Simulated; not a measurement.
# CoPb3: a scan of the volume

This session on CoPb3 sets out to follow energy and moments against volume.

Method: DFT PBEsol, scalar-relativistic, plane waves, PAW.

## 1. The system as given

The structure is cubic, space group Pm-3m (No. 221). Conventional cell: a = 4.607 Å, b = 4.607 Å, c = 4.607 Å, α = 90.00°, β = 90.00°, γ = 90.00°. Pb (site symmetry 4/mmm) is surrounded by 8 Pb at 3.26 Å and 4 Co at 3.26 Å. Co (site symmetry m-3m) has 12 Pb at 3.26 Å as nearest neighbours.

As a file:

```
CELL_PARAMETERS angstrom
4.60692 0.00000 0.00000
0.00000 4.60692 0.00000
0.00000 0.00000 4.60692
ATOMIC_POSITIONS crystal
Pb 0.00000 0.50000 0.50000
Pb 0.50000 0.00000 0.50000
Pb 0.50000 0.50000 0.00000
Co 0.00000 0.00000 0.00000
```

This cell was relaxed beforehand with the same method: volume 24.44 Å³/atom, gap on the mesh none (metal), site moments up to 1.6 μB.

The structure is invented: a known structure type filled with these elements, not a reported compound.

## 2. V/V0 = 0.8, start: antiferromagnetic, doubled cell, propagation vector (0, 0, 1/2)

The input, input.yaml:

```yaml
crystal:
  lattice:
    - [4.2766839701, 0.0, 0.0]
    - [0.0, 4.2766839701, 0.0]
    - [0.0, 0.0, 8.5533679401]
  atoms:
    - { symbol: Pb, position: [1.0, 0.5, 0.25] }
    - { symbol: Pb, position: [0.5, 0.0, 0.25] }
    - { symbol: Pb, position: [0.5, 0.5, 1.0] }
    - { symbol: Co, position: [0.0, 1.0, 1.0], spin: 2.0 }
    - { symbol: Pb, position: [1.0, 0.5, 0.75] }
    - { symbol: Pb, position: [0.5, 0.0, 0.75] }
    - { symbol: Pb, position: [0.5, 0.5, 0.5] }
    - { symbol: Co, position: [0.0, 1.0, 0.5], spin: -2.0 }
basis:
  ecutwfc: 420
kpoints:
  mp_grid: { grid: [10, 10, 5] }
hamiltonian:
  xc: pbesol
scf:
  occupations: { method: gaussian, width: 0.1 }
  lower_state_search: "off"
output:
  forces: true
  stress: true
  eigenvalues: true
  populations: true
magnetization:
  spin_polarized: true
```

Run with:

```sh
> dft run input.yaml --threads 1 --pin off --max-ram 2560MiB --backend cpu --events-out ev --progress --plain --runs-dir out
```

Log, cut to the lines that bear on the results:

```text
Warning: RAYON_NUM_THREADS=1 ignored (pool sized by the plan → 1); use --threads N
[...]
Pseudopotentials: kind: paw
Pseudopotential: Pb, paw, valence charge 14, recommended cutoff 420 eV (normal), Pb.paw
Pseudopotential: Co, paw, valence charge 17, recommended cutoff 420 eV (normal), Co.paw
Functional definition: PBEsol
[...]
Crystal: 8 atoms, lattice volume = 156.441 Å³
Basis set: ecut = 420 eV, 3061 PW (Γ), exchange–correlation on 60×60×120 points (8 copies of the dense FFT grid, shifted against one another)
Bands: 74, of which v1, the nominal top of the filled ones, is band 59 counted from 1 (58 counted from 0)
Symmetry: 16 space group operations
[...]
  atom   6  Pb     0.00000000    -0.00000000     0.00000000
  atom   7  Pb     0.00000000     0.00000000     0.00000000
  atom   8  Co     0.00000000     0.00000000     0.00000000
[...]
--- Stress (GPa, compression-positive) ---
       21.649565       0.000000       0.000000
        0.000000      21.649565       0.000000
        0.000000       0.000000      22.460214
  P = ⅓ Tr σ = 21.9198 GPa (219.198 kbar)
--- Band table (eV; the first three rows and the last of 126) ---
[...]
--- Löwdin populations: 8 sites ---
  site symbol       q [e]    m [muB]
     0     Pb     14.0080     0.0000
     1     Pb     14.0080     0.0000
     2     Pb     14.0049    -0.0245
     3     Co     16.6393     1.0976
     4     Pb     14.0080     0.0000
     5     Pb     14.0080     0.0000
     6     Pb     14.0049     0.0245
     7     Co     16.6393    -1.0976
  spilling = 0.005759 (of n_electrons = 118.000000)
```

Wall time 47 s (1 thread of Intel Xeon 6975P-C (Granite Rapids), shared host); peak memory 1 GiB.

This run gives -10088.5967 eV/atom at zero smearing, pressure 21.92 GPa and no gap on the mesh. Site moments in spheres: Co +1.10, Co -1.10 μB; cell moment 0.00 μB.

## 3. V/V0 = 0.86, start: antiferromagnetic, doubled cell, propagation vector (0, 0, 1/2)

input.yaml: that of step 2 with these lines changed.

```diff
@@ -2,5 +2,5 @@
   lattice:
-    - [4.2766839701, 0.0, 0.0]
-    - [0.0, 4.2766839701, 0.0]
-    - [0.0, 0.0, 8.5533679401]
+    - [4.3810342346, 0.0, 0.0]
+    - [0.0, 4.3810342346, 0.0]
+    - [0.0, 0.0, 8.7620684693]
   atoms:
```

Run with:

```sh
> dft run input.yaml --threads 1 --pin off --max-ram 2560MiB --backend cpu --events-out ev --progress --plain --runs-dir out
```

Log:

```text
Warning: RAYON_NUM_THREADS=1 ignored (pool sized by the plan → 1); use --threads N
Engine: dft, x86_64-unknown-linux-gnu
[... 4 set-up lines as earlier in the session ...]
  exchange = pbesol_x
  correlation = pbesol_c
Crystal: 8 atoms, lattice volume = 168.174 Å³
Basis set: ecut = 420 eV, 3301 PW (Γ), exchange–correlation on 60×60×120 points (8 copies of the dense FFT grid, shifted against one another)
Bands: 74, of which v1, the nominal top of the filled ones, is band 59 counted from 1 (58 counted from 0)
[... 1 set-up line as earlier in the session ...]
Space group: P4/mmm (ITA 123), of the structure as read, at distance tolerance 5.5e-5 Å
Magnetic group: BNS 123.348 (UNI 1008), of the structure as read, at distance tolerance 5.5e-5 Å
k-points: 63 of 500
Non-local potential: Pb, projectors of the file, l = 0: 2, l = 1: 2, l = 2: 2, l = 3: 2
Non-local potential: Co, projectors of the file, l = 0: 3, l = 1: 2, l = 2: 3, l = 3: 1
PAW form: soft (Blöchl's): semilocal exchange-correlation on the pseudo side does not see the compensation charge
PAW frozen core: Pb, regenerated for the run's functional, and the local potential with it (the file was generated under x = pbe(κ = 0.804, μ = 0.2195149727645171), c = pbe(β = 0.06672455060314922))
PAW frozen core: Co, regenerated for the run's functional, and the local potential with it (the file was generated under x = pbe(κ = 0.804, μ = 0.2195149727645171), c = pbe(β = 0.06672455060314922))
PAW one-centre angular grid: Pb, 590 points (default); XC on 64 Gauss nodes
PAW one-centre angular grid: Co, 590 points (default); XC on 64 Gauss nodes
Initial density: superposition of atomic densities (chi_scale 0.1, normalization cell)
Starting moments: Σ|m| = 4 μB on 2 of 8 sites
Starting magnetic order: antiferromagnet; a translation exchanges its spin sublattices: spin-degenerate at every k-point
Initial wavefunctions: pseudopotential atomic-orbital guess
Functional: x = pbesol(κ = 0.804, μ = 0.12345679012345678), c = pbesol(β = 0.046)
SCF iter   1: F=—  HF=-80716.370834 eV  |F-HF|=—  |Δ(HF+E_count)|=         —  Δρ=1.32e-1 (↑1.32e-1 ↓1.32e-1)  dr2=7.76e1  dr2_m=9.39e0  M=0.000 μB ∫|m|=0.755 μB  β_m=0.30  ethr=3.10e-3  ⟨swp⟩=7.0  Hψ=21743  notcnv=0  defer=113
preconditioner: auto → Kerker (q_TF=auto, 2.572 Å⁻¹)  [metal: Δε(μ)=0.013 eV  Ē_g=14.929 eV  σ=0.100 eV  W_gap=0.07  n_scr=46 (ndim 8)  ℏωp=28.9 eV  f_vac=0.000  D(μ)=4.71/eV (n_scr^D=38)]
spin=Collinear: Kerker preconditioning applied to the charge; magnetization (m = ρ↑ − ρ↓) channel mixes plain (no charge-response kernel on spin).
SCF iter   2: F=—  HF=-80714.002530 eV  |F-HF|=—  |Δ(HF+E_count)|=    2.37e0  Δρ=1.13e-1 (↑1.13e-1 ↓1.13e-1)  dr2=5.02e1  dr2_m=1.51e0  M=0.000 μB ∫|m|=4.432 μB  β_m=1.00  ethr=3.10e-3  ⟨swp⟩=4.0  Hψ=10818  notcnv=0  defer=503
SCF iter   3: F=—  HF=-80710.174635 eV  |F-HF|=—  |Δ(HF+E_count)|=    3.83e0  Δρ=4.55e-2 (↑4.55e-2 ↓4.55e-2)  dr2=4.36e0  dr2_m=2.74e0  M=0.000 μB ∫|m|=2.592 μB  β_m=0.30  ethr=3.10e-3  ⟨swp⟩=3.0  Hψ=10052  notcnv=0  defer=420
SCF iter   4: F=—  HF=-80712.074456 eV  |F-HF|=—  |Δ(HF+E_count)|=    1.90e0  Δρ=8.50e-2 (↑8.50e-2 ↓8.50e-2)  dr2=4.31e1  dr2_m=1.94e0  M=0.000 μB ∫|m|=5.257 μB  β_m=1.00  ethr=3.10e-3  ⟨swp⟩=4.0  Hψ=9903  notcnv=0  defer=477
SCF iter   5: F=—  HF=-80709.344436 eV  |F-HF|=—  |Δ(HF+E_count)|=    2.73e0  Δρ=3.92e-2 (↑3.92e-2 ↓3.92e-2)  dr2=7.05e-2  dr2_m=2.35e0  M=0.000 μB ∫|m|=3.611 μB  β_m=0.30  ethr=3.10e-3  ⟨swp⟩=3.0  Hψ=6650  notcnv=0  defer=422
SCF iter   6: F=—  HF=-80709.670474 eV  |F-HF|=—  |Δ(HF+E_count)|=   3.26e-1  Δρ=3.03e-2 (↑3.03e-2 ↓3.03e-2)  dr2=9.50e-3  dr2_m=1.41e0  M=0.000 μB ∫|m|=3.480 μB  β_m=0.30  ethr=5.97e-5  ⟨swp⟩=2.1  Hψ=8744  notcnv=0  defer=422
SCF iter   7: F=—  HF=-80709.834360 eV  |F-HF|=—  |Δ(HF+E_count)|=   1.64e-1  Δρ=2.28e-2 (↑2.28e-2 ↓2.28e-2)  dr2=2.68e-3  dr2_m=8.02e-1  M=0.000 μB ∫|m|=3.406 μB  β_m=0.30  ethr=8.05e-6  ⟨swp⟩=2.0  Hψ=7976  notcnv=0  defer=422
SCF iter   8: F=—  HF=-80709.928494 eV  |F-HF|=—  |Δ(HF+E_count)|=   9.41e-2  Δρ=1.96e-2 (↑1.96e-2 ↓1.96e-2)  dr2=7.45e-2  dr2_m=5.74e-1  M=0.000 μB ∫|m|=3.267 μB  β_m=0.30  ethr=2.27e-6  ⟨swp⟩=2.0  Hψ=7988  notcnv=0  defer=422
SCF iter   9: F=—  HF=-80709.976247 eV  |F-HF|=—  |Δ(HF+E_count)|=   4.78e-2  Δρ=1.37e-2 (↑1.37e-2 ↓1.37e-2)  dr2=8.44e-3  dr2_m=2.86e-1  M=0.000 μB ∫|m|=3.260 μB  β_m=0.30  ethr=2.27e-6  ⟨swp⟩=2.1  Hψ=8037  notcnv=0  defer=422
Mixer restart at iter 9: flushing history
spin-set hold released at iteration 9 (site moments contracting): the magnetisation degrees of freedom join the quasi-Newton model from the next iteration; the mixer history was flushed
SCF iter  10: F=—  HF=-80710.001551 eV  |F-HF|=—  |Δ(HF+E_count)|=   2.53e-2  Δρ=9.97e-3 (↑9.97e-3 ↓9.97e-3)  dr2=5.25e-4  dr2_m=1.53e-1  M=0.000 μB ∫|m|=3.244 μB  β_m=0.65  ethr=2.27e-6  ⟨swp⟩=2.0  Hψ=8825  notcnv=0  defer=444
SCF iter  11: F=—  HF=-80710.085303 eV  |F-HF|=—  |Δ(HF+E_count)|=   8.38e-2  Δρ=1.62e-2 (↑1.62e-2 ↓1.62e-2)  dr2=9.60e-1  dr2_m=1.42e-1  M=0.000 μB ∫|m|=2.837 μB  β_m=0.28  ethr=4.45e-7  ⟨swp⟩=3.8  Hψ=12553  notcnv=0  defer=449  recentre
SCF iter  12: F=—  HF=-80710.031357 eV  |F-HF|=—  |Δ(HF+E_count)|=   5.39e-2  Δρ=3.17e-3 (↑3.17e-3 ↓3.17e-3)  dr2=1.31e-3  dr2_m=1.47e-2  M=0.000 μB ∫|m|=3.133 μB  β_m=0.65  ethr=4.45e-7  ⟨swp⟩=3.7  Hψ=10556  notcnv=0  defer=451
SCF iter  13: F=—  HF=-80710.034094 eV  |F-HF|=—  |Δ(HF+E_count)|=   2.74e-3  Δρ=3.41e-4 (↑3.41e-4 ↓3.41e-4)  dr2=3.67e-4  dr2_m=1.31e-4  M=0.000 μB ∫|m|=3.038 μB  β_m=0.82  ethr=4.45e-7  ⟨swp⟩=2.4  Hψ=8195  notcnv=0  defer=451
SCF iter  14: F=—  HF=-80710.034396 eV  |F-HF|=—  |Δ(HF+E_count)|=   3.02e-4  Δρ=1.96e-4 (↑1.96e-4 ↓1.96e-4)  dr2=1.57e-4  dr2_m=8.92e-6  M=0.000 μB ∫|m|=3.023 μB  β_m=0.91  ethr=3.11e-7  ⟨swp⟩=2.0  Hψ=8067  notcnv=0  defer=448
SCF iter  15: F=—  HF=-80710.034422 eV  |F-HF|=—  |Δ(HF+E_count)|=   2.63e-5  Δρ=2.60e-4 (↑2.60e-4 ↓2.60e-4)  dr2=2.66e-4  dr2_m=3.12e-5  M=0.000 μB ∫|m|=3.012 μB  β_m=0.96  ethr=1.33e-7  ⟨swp⟩=2.0  Hψ=4958  notcnv=0  defer=448
SCF iter  16: F=—  HF=-80710.034436 eV  |F-HF|=—  |Δ(HF+E_count)|=   1.33e-5  Δρ=3.00e-4 (↑3.00e-4 ↓3.00e-4)  dr2=3.84e-4  dr2_m=3.27e-5  M=0.000 μB ∫|m|=3.009 μB  β_m=0.80  ethr=1.33e-7  ⟨swp⟩=1.0  Hψ=4208  notcnv=0  defer=448
SCF iter  17: F=—  HF=-80710.034399 eV  |F-HF|=—  |Δ(HF+E_count)|=   3.64e-5  Δρ=1.36e-5 (↑1.36e-5 ↓1.36e-5)  dr2=2.62e-7  dr2_m=1.41e-7  M=0.000 μB ∫|m|=3.014 μB  β_m=0.90  ethr=1.33e-7  ⟨swp⟩=2.0  Hψ=4878  notcnv=0  defer=448
SCF iter  18: F=—  HF=-80710.034401 eV  |F-HF|=—  |Δ(HF+E_count)|=   1.69e-6  Δρ=1.47e-5 (↑1.47e-5 ↓1.47e-5)  dr2=9.27e-7  dr2_m=8.78e-8  M=0.000 μB ∫|m|=3.014 μB  β_m=0.90  ethr=8.47e-11  ⟨swp⟩=14.3  Hψ=25813  notcnv=0
SCF iter  19: F=-80710.034401 eV  HF=-80710.034401 eV  |F-HF|=8.73e-10  |Δ(HF+E_count)|=   2.28e-8  Δρ=1.41e-6 (↑1.41e-6 ↓1.41e-6)  dr2=3.45e-9  dr2_m=1.41e-9  M=0.000 μB ∫|m|=3.014 μB  ethr=8.47e-11  ⟨swp⟩=2.3  Hψ=13580  notcnv=0
SCF 1 converged in 19 iterations: F = -80710.034401 eV  dr2 = 3.45e-9
SCF converged after 19 iterations
Magnetization: 0.0000 μB (59.0000 up, 59.0000 down)
Absolute magnetization: 3.0144 μB (∫|ρ↑−ρ↓|, with the PAW one-centre terms)
Spin contamination: 1.1610 ħ² per cell (⟨S²⟩ above its minimum at these occupations)
Per-site moments (μB) at R_I (Å): [(-3.082912544068482e-17, 1.2778668440571315), (-4.8619342166497204e-17, 1.2778668440571315), (-0.012922008494622004, 1.2778668440571315), (1.3451179620304163, 1.2778668440571315), (3.186312627744318e-17, 1.2778668440571315), (4.965334300325569e-17, 1.2778668440571315), (0.012922008494622004, 1.2778668440571315), (-1.3451179620304163, 1.2778668440571315)]
Free energy (F): -80710.034401 eV
Harris-Foulkes:  -80710.034401 eV  (|F-HF|=8.73e-10)
Internal energy: -80709.986337 eV  (E = F + TS)
E sigma→0 (E₀):  -80710.010369 eV
Entropy (-TS):   -0.048064 eV (-6.008 meV/atom)
Fermi energy:    14.860603 eV
--- Per-component energies (eV) ---
  E_band       = -500.027374
  E_kinetic    = 2666.876765
  E_local      = -12233.955563  (includes V_loc(G=0)·N_el)
  E_nonlocal   = 3049.349249
  E_hartree    = 5127.959151
  E_xc         = -1634.319276
  E_vxc        = -1212.052590  (∫ρ·V_xc dr)
  E_paw        = -64522.311561  (= ΣΔE_a)
  E_vpaw       = -3026.167365  (= ΣTr[D̂ρ^β])
  E_aug_tail   = 0.000258  (compensation charges beyond the density's cutoff)
  E_ewald      = -13164.334897
  E_core_change = 0.749538  (= ΣΔE_core)
  E_smearing   = -0.048064  (= −TS)
  E_closure    = 0.000000  (closes the sum)
  Σ components = -80710.034401   (vs F -80710.034401, Δ=0.00e0)
--- Forces (eV/Å), atoms counted from 1 ---
  atom   1  Pb     0.00000000     0.00000000    -0.00000000
  atom   2  Pb     0.00000000    -0.00000000    -0.00000000
  atom   3  Pb     0.00000000    -0.00000000     0.00000000
  atom   4  Co     0.00000000    -0.00000000     0.00000000
  atom   5  Pb     0.00000000     0.00000000     0.00000000
  atom   6  Pb     0.00000000    -0.00000000     0.00000000
  atom   7  Pb     0.00000000    -0.00000000    -0.00000000
  atom   8  Co     0.00000000    -0.00000000     0.00000000
  max |Σ_I F_I| component: 4.03e-27 eV/Å
--- Stress (GPa, compression-positive) ---
       12.297375       0.000000       0.000000
        0.000000      12.297375       0.000000
        0.000000       0.000000      13.062145
  P = ⅓ Tr σ = 12.5523 GPa (125.523 kbar)
--- Band table (eV; the first three rows and the last of 126) ---
  k-point 0 ↑: bands = ["-79.7918", "-78.2979", "-43.2748", "-43.2748", "-43.2224", "-41.8074", "-41.8074", "-41.7678", "-2.8601", "-2.8217", "-2.8217", "-2.8147", "-2.7682", "-2.5716", "-2.4507", "-2.4381", "-2.3800", "-2.3519", "-2.3519", "-2.2897", "-2.2897", "-2.2457", "-2.2056", "-2.1408", "-2.0908", "-2.0722", "-2.0722", "-2.0409", "-2.0409", "-1.9863", "-1.9809", "-1.9742", "-1.9196", "-1.7194", "-1.6811", "-1.6811", "-1.6721", "-1.6720", "1.5276", "3.1103", "4.4502", "9.0351", "9.0413", "9.4946", "11.2248", "11.2248", "11.2254", "12.1807", "12.1807", "12.8949", "13.2009", "13.5183", "13.7888", "13.7888", "14.2293", "14.3293", "14.6344", "14.8538", "14.9133", "14.9133", "15.2693", "15.2693", "15.4132", "16.1824", "17.2264", "18.3069", "18.3069", "18.3105", "19.5181", "19.5181", "19.5224", "21.0499", "21.0499", "21.8698"]
  k-point 1 ↑: bands = ["-79.7918", "-78.2980", "-43.2748", "-43.2748", "-43.2224", "-41.8074", "-41.8074", "-41.7678", "-2.8398", "-2.8105", "-2.7987", "-2.7987", "-2.7729", "-2.6134", "-2.4843", "-2.4843", "-2.4339", "-2.4338", "-2.3913", "-2.2430", "-2.2006", "-2.1655", "-2.1655", "-2.1358", "-2.0952", "-2.0736", "-2.0736", "-2.0226", "-2.0226", "-2.0021", "-1.9749", "-1.9737", "-1.8919", "-1.7330", "-1.7131", "-1.7131", "-1.6721", "-1.6720", "1.6088", "2.7626", "4.9653", "8.3450", "9.0760", "9.4397", "11.3094", "11.3094", "11.7895", "12.0950", "12.0950", "13.0111", "13.2009", "13.4388", "13.6563", "13.6563", "14.1479", "14.2418", "14.6344", "14.6919", "14.6919", "14.8535", "15.7026", "15.8301", "15.8301", "16.4827", "17.2705", "18.1194", "18.1807", "18.1807", "19.0704", "19.4207", "19.4207", "20.1536", "20.6693", "20.6693"]
  k-point 2 ↑: bands = ["-79.7918", "-78.2979", "-43.2748", "-43.2748", "-43.2224", "-41.8074", "-41.8074", "-41.7678", "-2.7994", "-2.7850", "-2.7826", "-2.7312", "-2.7312", "-2.6995", "-2.6236", "-2.6236", "-2.4225", "-2.4075", "-2.3864", "-2.3166", "-2.1232", "-2.1197", "-2.1069", "-2.0941", "-2.0941", "-2.0787", "-2.0787", "-2.0484", "-1.9726", "-1.9720", "-1.9282", "-1.9282", "-1.8307", "-1.8027", "-1.8027", "-1.7722", "-1.6721", "-1.6720", "1.8518", "2.2503", "5.9701", "7.1486", "9.1732", "9.3110", "11.5365", "11.5365", "11.8579", "11.8579", "12.5637", "13.1495", "13.2010", "13.2507", "13.4833", "13.4833", "14.0463", "14.0611", "14.5887", "14.5887", "14.6344", "14.8540", "16.6380", "16.7087", "16.7087", "17.1730", "17.4019", "17.6051", "17.6051", "17.7782", "18.1731", "18.2921", "19.5502", "19.5502", "20.0365", "20.0365"]
  k-point 62 ↓: bands = ["-79.7918", "-78.2979", "-43.2749", "-43.2749", "-43.2224", "-41.8075", "-41.8075", "-41.7678", "-2.6117", "-2.6117", "-2.6056", "-2.5724", "-2.5724", "-2.5473", "-2.4465", "-2.4382", "-2.4382", "-2.4018", "-2.4018", "-2.3941", "-2.3922", "-2.3177", "-2.1982", "-2.1487", "-2.1191", "-2.1191", "-2.1028", "-2.1028", "-2.0756", "-2.0250", "-1.9646", "-1.9620", "-1.8915", "-1.8661", "-1.8661", "-1.8097", "-1.7982", "-1.7982", "5.2724", "5.7312", "5.8777", "5.8777", "6.1679", "6.1679", "9.6419", "9.9390", "10.3172", "11.3459", "11.3459", "11.6351", "12.2209", "12.2209", "13.5818", "13.5952", "13.6200", "13.9856", "13.9856", "14.5158", "14.5455", "15.0488", "15.1469", "15.1469", "15.2095", "16.3055", "18.8230", "19.9749", "19.9749", "20.6807", "21.7659", "21.7659", "22.2788", "22.9541", "22.9752", "23.8503"]
--- Löwdin populations: 8 sites ---
  site symbol       q [e]    m [muB]
     0     Pb     14.0320     0.0000
     1     Pb     14.0320     0.0000
     2     Pb     14.0312    -0.0305
     3     Co     16.5972     1.3427
     4     Pb     14.0320     0.0000
     5     Pb     14.0320     0.0000
     6     Pb     14.0312     0.0305
     7     Co     16.5972    -1.3427
  spilling = 0.005216 (of n_electrons = 118.000000)
```

Wall time 52 s (1 thread of Intel Xeon 6975P-C (Granite Rapids), shared host); peak memory 1.1 GiB.

This run gives -10088.7513 eV/atom at zero smearing, pressure 12.55 GPa and no gap on the mesh. Site moments in spheres: Co +1.35, Co -1.35 μB; cell moment 0.00 μB.

(Part 1 of 4 ends here.)
